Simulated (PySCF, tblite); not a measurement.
**C7H12BF: geometry, infrared bands and NMR shifts**

What infrared bands and NMR shifts should C7H12BF (`C=C(F)BCC1CCC1`) show?

The runs use tblite 0.8.0 and PySCF 2.14.0, with density-fitted response routines of our own; the level of theory stands in each step. All values are computed, except where a source is named. Atoms are numbered from 0 throughout.

## Step 1: Starting geometry

21 atoms, charge 0, multiplicity 1; geometry from: force field or distance geometry start.

Bonds of the start (Å): C0–C1 1.34, C1–F2 1.34, C1–B3 1.56, B3–C4 1.60, C4–C5 1.50, C5–C6 1.50, C6–C7 1.51, C7–C8 1.50, C8–C5 1.52, C0–H9 1.07, C0–H10 1.09, B3–H11 1.22, C4–H12 1.09, C4–H13 1.11, C5–H14 1.11, C6–H15 1.08, C6–H16 1.13, C7–H17 1.12, C7–H18 1.11, C8–H19 1.10, C8–H20 1.11.

## Step 2: Optimising the geometry with GFN2-xTB

Job settings and geometry (Å):

```
{"job": {"kind": "relax", "xc": "GFN2-xTB", "basis": "xTB"}, "charge": 0, "multiplicity": 1}
C      3.745300     0.322600    -0.456600
C      2.690900     1.016000    -0.002900
F      2.648500     2.351600     0.071400
B      1.472800     0.183700     0.496200
C      0.318700    -0.298100    -0.494100
C     -0.862400    -0.636800     0.370700
C     -2.087500    -1.110600    -0.349800
C     -2.670700     0.264600    -0.149500
C     -1.601200     0.605500     0.843300
H      4.638400     0.794000    -0.824400
H      3.715400    -0.766100    -0.479700
H      1.649000    -0.574700     1.429000
H      0.739200    -1.134500    -1.049600
H      0.045900     0.509400    -1.206000
H     -0.580700    -1.284900     1.227600
H     -1.945500    -1.461800    -1.359100
H     -2.630500    -1.824500     0.332600
H     -2.591300     0.821300    -1.113800
H     -3.712100     0.169600     0.237100
H     -1.860000     0.502100     1.908800
H     -1.131300     1.568400     0.568400
```

Command:

```sh
OMP_NUM_THREADS=1 python probes_run.py task.json out
```

This one command runs all jobs of the session in turn.

The program printed:

```text
step      E/eV     max force
  0    -734.24948    2.529
  1    -734.49664    1.107
  2    -734.59251    0.748
  3    -734.69332    0.742
  4    -734.74091    0.592
  5    -734.77110    0.325
  6    -734.79172    0.336
  7    -734.80884    0.252
  8    -734.81919    0.285
  9    -734.82924    0.297
 10    -734.84026    0.271
 11    -734.85390    0.333
 12    -734.86891    0.307
 13    -734.88372    0.266
 14    -734.89759    0.268
 15    -734.91044    0.256
 16    -734.92155    0.244
 17    -734.93134    0.284
 18    -734.94116    0.329
 19    -734.95219    0.285
 20    -734.96252    0.259
 21    -734.96885    0.155
 22    -734.97170    0.118
 23    -734.97367    0.107
 24    -734.97598    0.129
 25    -734.97809    0.123
 26    -734.97957    0.070
 27    -734.98062    0.082
 28    -734.98165    0.089
 29    -734.98276    0.084
 30    -734.98382    0.075
 31    -734.98482    0.073
 32    -734.98586    0.079
 33    -734.98707    0.086
 34    -734.98844    0.075
 35    -734.98992    0.083
 36    -734.99157    0.101
 37    -734.99344    0.113
 38    -734.99540    0.114
 39    -734.99728    0.101
 40    -734.99907    0.093
 41    -735.00090    0.115
 42    -735.00284    0.096
 43    -735.00498    0.118
 44    -735.00746    0.124
 45    -735.01027    0.127
 46    -735.01260    0.145
 47    -735.01297    0.301
 48    -735.01620    0.124
 49    -735.01786    0.092
 50    -735.02042    0.105
 51    -735.02266    0.122
 52    -735.02485    0.105
 53    -735.02611    0.081
 54    -735.02690    0.060
 55    -735.02762    0.065
 56    -735.02853    0.079
 57    -735.02986    0.105
 58    -735.03144    0.127
 59    -735.03342    0.127
 60    -735.03662    0.122
 61    -735.04117    0.174
 62    -735.04421    0.300
 63    -735.05191    0.262
 64    -735.05792    0.210
 65    -735.06482    0.531
 66    -735.07135    0.794
 67    -735.08130    0.176
 68    -735.08745    0.206
 69    -735.09321    0.386
 70    -735.10067    0.154
 71    -735.10516    0.219
 72    -735.11095    0.161
 73    -735.11615    0.178
 74    -735.11847    0.176
 75    -735.12076    0.111
 76    -735.12552    0.174
 77    -735.12856    0.165
 78    -735.13281    0.178
 79    -735.13548    0.133
 80    -735.13829    0.123
 81    -735.14118    0.120
 82    -735.14397    0.133
 83    -735.14674    0.127
 84    -735.14921    0.140
 85    -735.15214    0.104
 86    -735.15414    0.100
 87    -735.15581    0.073
 88    -735.15676    0.073
 89    -735.15770    0.083
 90    -735.15890    0.087
 91    -735.16032    0.105
 92    -735.16146    0.089
 93    -735.16207    0.084
 94    -735.16261    0.062
 95    -735.16310    0.058
 96    -735.16367    0.055
 97    -735.16425    0.057
 98    -735.16491    0.049
 99    -735.16558    0.055
100    -735.16624    0.067
101    -735.16679    0.069
102    -735.16736    0.057
103    -735.16791    0.065
104    -735.16846    0.052
105    -735.16907    0.081
106    -735.16988    0.074
107    -735.17102    0.077
108    -735.17244    0.109
109    -735.17369    0.093
110    -735.17338    0.246
111    -735.17521    0.055
112    -735.17566    0.053
113    -735.17694    0.135
114    -735.17772    0.096
115    -735.17914    0.071
116    -735.17989    0.060
117    -735.18029    0.088
118    -735.18062    0.098
119    -735.18073    0.097
120    -735.18131    0.107
121    -735.18159    0.052
122    -735.18213    0.028
123    -735.18256    0.054
124    -735.18292    0.070
125    -735.18329    0.055
126    -735.18377    0.048
127    -735.18420    0.057
128    -735.18440    0.047
129    -735.18474    0.043
130    -735.18499    0.041
131    -735.18540    0.048
132    -735.18573    0.040
133    -735.18621    0.041
134    -735.18660    0.037
135    -735.18697    0.049
136    -735.18726    0.052
137    -735.18749    0.054
138    -735.18767    0.046
139    -735.18783    0.039
140    -735.18797    0.034
141    -735.18806    0.051
142    -735.18819    0.026
143    -735.18828    0.021
144    -735.18839    0.021
145    -735.18856    0.026
146    -735.18878    0.032
147    -735.18906    0.049
148    -735.18936    0.057
149    -735.18967    0.051
150    -735.18995    0.047
151    -735.19014    0.026
152    -735.19025    0.029
153    -735.19032    0.021
154    -735.19038    0.022
155    -735.19043    0.023
156    -735.19048    0.014
157    -735.19051    0.011
158    -735.19054    0.011
159    -735.19055    0.012
160    -735.19057    0.012
161    -735.19058    0.010
162    -735.19060    0.010
```

Step by step: (not every step is listed)

```csv
step,energy from step 0 (eV),largest force (eV/Å)
0,0.0000,2.5289
1,-0.2472,1.1075
2,-0.3430,0.7476
3,-0.4438,0.7417
4,-0.4914,0.5923
5,-0.5216,0.3251
6,-0.5422,0.3357
7,-0.5594,0.2515
8,-0.5697,0.2848
22,-0.7222,0.1177
36,-0.7421,0.1006
50,-0.7709,0.1055
64,-0.8084,0.2103
78,-0.8833,0.1785
92,-0.9120,0.0886
106,-0.9204,0.0744
120,-0.9318,0.1066
134,-0.9371,0.0370
148,-0.9399,0.0569
157,-0.9410,0.0114
158,-0.9411,0.0110
159,-0.9411,0.0116
160,-0.9411,0.0123
161,-0.9411,0.0105
162,-0.9411,0.0099
```

Distances of close pairs at the start and the end, largest changes first:

```
  bond  before (Å)  after (Å)  change (Å)
B3–H11       1.215      1.169      -0.046
 C5–C6       1.498      1.542      +0.044
C6–H16       1.127      1.088      -0.039
 C7–C8       1.499      1.536      +0.038
 C1–F2       1.338      1.368      +0.030
 C6–C7       1.507      1.536      +0.029
C7–H17       1.116      1.088      -0.028
C7–H18       1.115      1.088      -0.027
```

The next job starts from the end point, and lists it.

## Step 3: Harmonic vibrations with GFN2-xTB

Job settings and geometry (Å):

```
{"job": {"kind": "ir", "xc": "GFN2-xTB", "basis": "xTB"}, "charge": 0, "multiplicity": 1}
C      3.976744     0.817269     0.004040
C      2.800963     0.462044    -0.513625
F      2.641988     0.691034    -1.852777
B      1.599802    -0.162854     0.247345
C      0.284680    -0.495825    -0.540899
C     -0.958326    -0.775399     0.296984
C     -2.273387    -0.883101    -0.501566
C     -2.773845     0.417806     0.144532
C     -1.518080     0.460270     1.028564
H      4.757744     1.259244    -0.593477
H      4.173416     0.666982     1.048671
H      1.723275    -0.370323     1.391094
H      0.489899    -1.377346    -1.162175
H      0.056041     0.295884    -1.261329
H     -0.773574    -1.626421     0.955182
H     -2.153021    -0.840833    -1.582556
H     -2.872062    -1.757250    -0.252755
H     -2.850674     1.251956    -0.550347
H     -3.713776     0.329880     0.685528
H     -1.718131     0.298031     2.085567
H     -0.908596     1.355897     0.923527
```

The program printed:

```text
mode    cm-1     km/mol
  1     -20.4      0.08
  2      25.0      2.18
  3      43.9      0.75
  4      94.4      1.06
  5     110.4      0.50
  6     210.2      2.69
  7     295.4      0.33
  8     377.6      2.29
  9     392.8      2.29
 10     420.8      1.37
 11     505.7      6.06
 12     537.8      1.48
 13     713.0      1.99
 14     742.0      8.25
 15     780.6     11.13
 16     797.1     63.96
 17     816.2     35.82
 18     819.3     46.15
 19     903.1     45.58
 20     905.4      1.68
 21     925.1     23.62
 22     957.4      9.13
 23    1001.5      1.97
 24    1016.0     14.83
 25    1038.7      1.82
 26    1050.3      0.75
 27    1077.5     31.22
 28    1100.8     40.07
 29    1141.9      1.20
 30    1172.7      6.49
 31    1188.3      5.39
 32    1199.8     30.77
 33    1221.6     75.18
 34    1242.5      5.57
 35    1249.1      0.99
 36    1259.7      5.86
 37    1264.3      1.03
 38    1286.4     35.93
 39    1345.3     32.51
 40    1367.3     21.35
 41    1437.5     20.77
 42    1475.3      0.07
 43    1479.0      0.36
 44    1497.5      0.24
 45    1631.9     43.14
 46    2659.3     97.54
 47    2907.8     22.07
 48    2955.6     11.81
 49    2961.1     47.09
 50    2990.7      7.16
 51    3000.7      4.48
 52    3010.4     20.10
 53    3014.4     90.81
 54    3015.9     85.55
 55    3019.7    100.33
 56    3103.8      8.66
 57    3163.5     12.84
```

The strongest bands and the atoms that carry them (share of the mass-weighted mode):

```csv
cm⁻¹,km/mol,atoms
797,64.0,"B3 24 %, H11 15 %"
819,46.1,"B3 11 %, H11 11 %, H16 11 %, H15 10 %"
1222,75.2,"C1 22 %, H13 13 %, C5 13 %"
2659,97.5,H11 92 %
2961,47.1,"H14 46 %, H13 41 %"
3014,90.8,"H16 30 %, H20 27 %, H19 24 %"
3016,85.5,"H17 62 %, H15 11 %"
3020,100.3,"H19 40 %, H18 37 %, H16 14 %"
```

## Step 4: NMR shieldings: PBE0/pcSseg-1

Settings changed since step 3:

```diff
@@ -1,2 +1,2 @@
-{"job": {"kind": "ir", "xc": "GFN2-xTB", "basis": "xTB"}, "charge": 0, "multiplicity": 1}
+{"job": {"kind": "nmr", "xc": "PBE0", "basis": "pcSseg-1"}, "charge": 0, "multiplicity": 1}
 C      3.976744     0.817269     0.004040
```

Method: GIAO PBE0/pcSseg-1 NMR shielding, non-relativistic, gas phase.

The program printed:

```text
coarse grid: 17216 points
cycle   1  E = -397.9579806840  dE =  1.009e+00  |g| = 5.599e-01  |ddm| = 4.018e+00
cycle   2  E = -397.9314035229  dE =  2.658e-02  |g| = 7.058e-01  |ddm| = 9.631e-01
cycle   3  E = -398.0275008646  dE = -9.610e-02  |g| = 8.141e-02  |ddm| = 5.433e-01
cycle   4  E = -398.0286682047  dE = -1.167e-03  |g| = 3.005e-02  |ddm| = 7.698e-02
cycle   5  E = -398.0288471969  dE = -1.790e-04  |g| = 8.226e-03  |ddm| = 2.630e-02
cycle   6  E = -398.0288604109  dE = -1.321e-05  |g| = 2.189e-03  |ddm| = 8.724e-03
cycle   7  E = -398.0288614827  dE = -1.072e-06  |g| = 4.417e-04  |ddm| = 2.129e-03
final grid: 165736 points
cycle   8  E = -398.0898811773  dE = -6.109e-05  |g| = 9.794e-03  |ddm| = 3.657e-02
cycle   9  E = -398.0898698610  dE =  1.132e-05  |g| = 1.250e-02  |ddm| = 1.832e-02
cycle  10  E = -398.0899050601  dE = -3.520e-05  |g| = 1.257e-03  |ddm| = 9.882e-03
cycle  11  E = -398.0899053224  dE = -2.623e-07  |g| = 3.164e-04  |ddm| = 1.120e-03
cycle  12  E = -398.0899053368  dE = -1.443e-08  |g| = 1.248e-04  |ddm| = 3.043e-04
cycle  13  E = -398.0899053405  dE = -3.656e-09  |g| = 3.836e-05  |ddm| = 1.189e-04
cycle  14  E = -398.0899053408  dE = -3.637e-10  |g| = 1.044e-05  |ddm| = 3.505e-05
converged SCF energy = -398.0899053408

GIAO shielding tensors (ppm)
atom      isotropic    diamagn.    paramagn.     s11        s22        s33       span
  0 C       55.699     254.539    -198.840    -50.371     65.329    152.139    202.510
  1 C       -2.373     255.468    -257.840   -113.733     35.116     71.499    185.232
  2 F      272.767     477.043    -204.276    144.871    279.230    394.200    249.329
  3 B       23.857     191.723    -167.867    -53.934     11.555    113.949    167.883
  4 C      144.506     251.959    -107.453    115.068    151.012    167.437     52.369
  5 C      153.933     245.945     -92.012    145.173    151.116    165.510     20.337
  6 C      157.409     251.304     -93.896    137.383    153.668    181.176     43.793
  7 C      171.268     252.142     -80.874    161.826    164.833    187.145     25.320
  8 C      157.588     248.412     -90.824    137.333    154.485    180.947     43.614
  9 H       25.496      27.264      -1.768     22.469     24.833     29.185      6.716
 10 H       25.985      30.239      -4.255     23.155     25.511     29.289      6.134
 11 H       24.825      32.463      -7.638     18.067     26.363     30.045     11.979
 12 H       30.269      31.610      -1.341     24.969     30.151     35.687     10.718
 13 H       29.472      33.637      -4.165     24.929     29.876     33.610      8.681
 14 H       28.992      32.829      -3.837     25.282     28.220     33.475      8.193
 15 H       30.085      31.172      -1.086     27.006     28.353     34.897      7.891
 16 H       29.260      30.472      -1.212     26.399     26.956     34.425      8.026
 17 H       29.637      30.409      -0.772     26.289     27.344     35.279      8.991
 18 H       29.753      29.202       0.552     26.509     26.789     35.961      9.452
 19 H       29.185      31.217      -2.032     25.941     27.383     34.232      8.291
 20 H       30.481      32.156      -1.676     27.396     29.333     34.713      7.317
```

It took 82 s on 1 thread of Arm Neoverse N1, shared host; peak memory 1 GiB.

The references, computed at this level on geometries of the same kind, shield at (ppm): ¹H TMS 31.72, ¹³C TMS 186.9, ¹⁹F CFCl3 170.9, ¹¹B BF3·OEt2 100.1. Their shielding less the atom's gives the shift. The references are single molecules in the gas phase, so shifts against H2O, NH3, PH3, H3PO4 or CFCl3 are not on the usual liquid scales and can be off by tens of ppm. Atoms listed in one row are averaged.

| atoms | environment | σ (ppm) | δ (ppm) | δ scaled to CDCl3 |
| --- | --- | --- | --- | --- |
| C1 | fully substituted alkene carbon | -2.4 | 189.3 | 182.8 |
| C0 | terminal =CH2 carbon | 55.7 | 131.2 | 126.2 |
| C4 | sp3 CH2 bonded to B | 144.5 | 42.4 | 39.5 |
| C5 | sp3 CH in a ring | 153.9 | 33.0 | 30.3 |
| C6, C8 | sp3 CH2 in a ring | 157.5 | 29.4 | 26.8 |
| C7 | sp3 CH2 in a ring | 171.3 | 15.7 | 13.4 |
| H11 | hydrogen on a boron bonded to 2 C | 24.82 | 6.89 | – |
| H9 | hydrogen on a terminal =CH2 carbon | 25.50 | 6.22 | 5.97 |
| H10 | hydrogen on a terminal =CH2 carbon | 25.98 | 5.73 | 5.51 |
| H14 | hydrogen on an sp3 CH in a ring | 28.99 | 2.72 | 2.67 |
| H16, H19 | hydrogen on an sp3 CH2 in a ring | 29.22 | 2.49 | 2.46 |
| H17 | hydrogen on an sp3 CH2 in a ring | 29.64 | 2.08 | 2.07 |
| H18 | hydrogen on an sp3 CH2 in a ring | 29.75 | 1.96 | 1.96 |
| H12, H13 | hydrogen on an sp3 CH2 bonded to B | 29.87 | 1.85 | 1.85 |
| H15, H20 | hydrogen on an sp3 CH2 in a ring | 30.28 | 1.43 | 1.46 |
| F2 | vinylic fluorine | 272.8 | -101.8 | – |
| B3 | boron bonded to 2 C, H | 23.9 | 76.2 | – |

The scaled column applies a straight-line fit of computed shieldings to shifts measured in CDCl3, and one for carbons that bear F (root-mean-square error 0.16 ppm for H, 1.9 ppm for C).

The run also stored atomic charges by several schemes (e):

```
 atoms  Mulliken    IAO  Hirshfeld  ESP fit
    C0     -0.16  -0.29      -0.09    -0.55
    C1      0.02   0.17       0.02     0.22
    F2     -0.31  -0.29      -0.10    -0.22
    B3      0.35   0.14       0.16     0.34
    C4     -0.39  -0.40      -0.14    -0.58
    C5     -0.34  -0.10      -0.02     0.49
C6, C8     -0.15  -0.27      -0.07    -0.33
    C7     -0.22  -0.27      -0.07     0.10
```

Mayer bond orders: C0–C1 1.86, C1–F2 0.86, C1–B3 0.99, B3–C4 1.00, C4–C5 1.00, C5–C6 1.01, C6–C7 1.05, C7–C8 1.05, C8–C5 1.01.

Ring of atoms C5, C6, C7, C8: NICS(0) 1.6, NICS(1) 0.4, NICS(1)zz 4.5 ppm (means of both faces).

## Step 5: What came out

| quantity | value |
| --- | --- |
| strongest single infrared mode (GFN2-xTB) | 3020 cm⁻¹, 100 km/mol |
| zero-point energy (GFN2-xTB) | 108.5 kcal/mol |
| ¹³C shifts against TMS (PBE0/pcSseg-1, means over atoms taken as alike) | 189.3, 131.2, 42.4, 33.0, 29.4, 15.7 ppm |
| ¹H shifts against TMS (PBE0/pcSseg-1, means over atoms taken as alike) | 6.89, 6.22, 5.73, 2.72, 2.49, 2.08, 1.96, 1.85, 1.43 ppm |
| ¹⁹F shifts against CFCl3 (PBE0/pcSseg-1) | -101.8 ppm |
| ¹¹B shifts against BF3·OEt2 (PBE0/pcSseg-1) | 76.2 ppm |

What this shows: Over 162 steps the energy fell by 0.941 eV; of the close pairs, B3–H11 changed most, 1.215 to 1.169 Å. The lowest mode is imaginary (20i cm⁻¹), so the xTB geometry is not a minimum. Unscaled tight-binding wavenumbers are off by several per cent, some by more. Its intensities can rank the bands wrongly. At PBE0/pcSseg-1: Shielding is most anisotropic at F2 (span 249 ppm, paramagnetic term -204 ppm).
